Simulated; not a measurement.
# RbMgF3: the cost of one run

Computed with an electronic-structure code (DFT PBE, scalar-relativistic, plane waves, PAW, unless a step's input says otherwise).

### Step 1. The starting structure

It takes space group Pm-3m (No. 221, cubic). The conventional cell has a = 4.057 Å, b = 4.057 Å, c = 4.057 Å, α = 90.00°, β = 90.00°, γ = 90.00°. Around Rb (site symmetry m-3m) lie 12 F at 2.87 Å. Around Mg (site symmetry m-3m) lie 6 F at 2.03 Å. F (site symmetry 4/mmm) has 2 Mg at 2.03 Å and 4 Rb at 2.87 Å as nearest neighbours.

Structure file:

```cif
data_structure
_symmetry_space_group_name_H-M 'Pm-3m'
_symmetry_Int_Tables_number 221
_cell_length_a 4.0569
_cell_length_b 4.0569
_cell_length_c 4.0569
_cell_angle_alpha 90.000
_cell_angle_beta 90.000
_cell_angle_gamma 90.000
_cell_volume 66.77
loop_
_atom_site_label
_atom_site_type_symbol
_atom_site_symmetry_multiplicity
_atom_site_Wyckoff_symbol
_atom_site_fract_x
_atom_site_fract_y
_atom_site_fract_z
_atom_site_occupancy
Rb1 Rb 1 a 0.00000 0.00000 0.00000 1
Mg1 Mg 1 b 0.50000 0.50000 0.50000 1
F1 F 3 c 0.00000 0.50000 0.50000 1
```

The structure comes from the Materials Project (structure only).

### Step 2. A distortion of lower symmetry

What differs from the listed cell: strain xx, yy, zz, yz, xz, xy = +0.4, +3.4, +3.4, +0.0, +0.0, +0.0 %.

The input, input.yaml:

```yaml
crystal:
  lattice:
    - [4.0744193855, 0.0, 0.0]
    - [0.0, 4.1961274055, 0.0]
    - [0.0, 0.0, 4.1961274055]
  atoms:
    - { symbol: Rb, position: [0.0, 0.0, 0.0] }
    - { symbol: Mg, position: [0.5, 0.5, 0.5] }
    - { symbol: F, position: [0.0, 0.5, 0.5] }
    - { symbol: F, position: [0.5, 0.0, 0.5] }
    - { symbol: F, position: [0.5, 0.5, 0.0] }
basis:
  ecutwfc: 420
kpoints:
  mp_grid: { grid: [6, 6, 6] }
hamiltonian:
  xc: pbe
scf:
  occupations: { method: gaussian, width: 0.02 }
output:
  forces: true
  stress: true
  eigenvalues: true
```

What time and memory should one allow on 1 thread of an x86-64 CPU, shared host?

About 3.7 s, with a peak of 0.41 GiB.
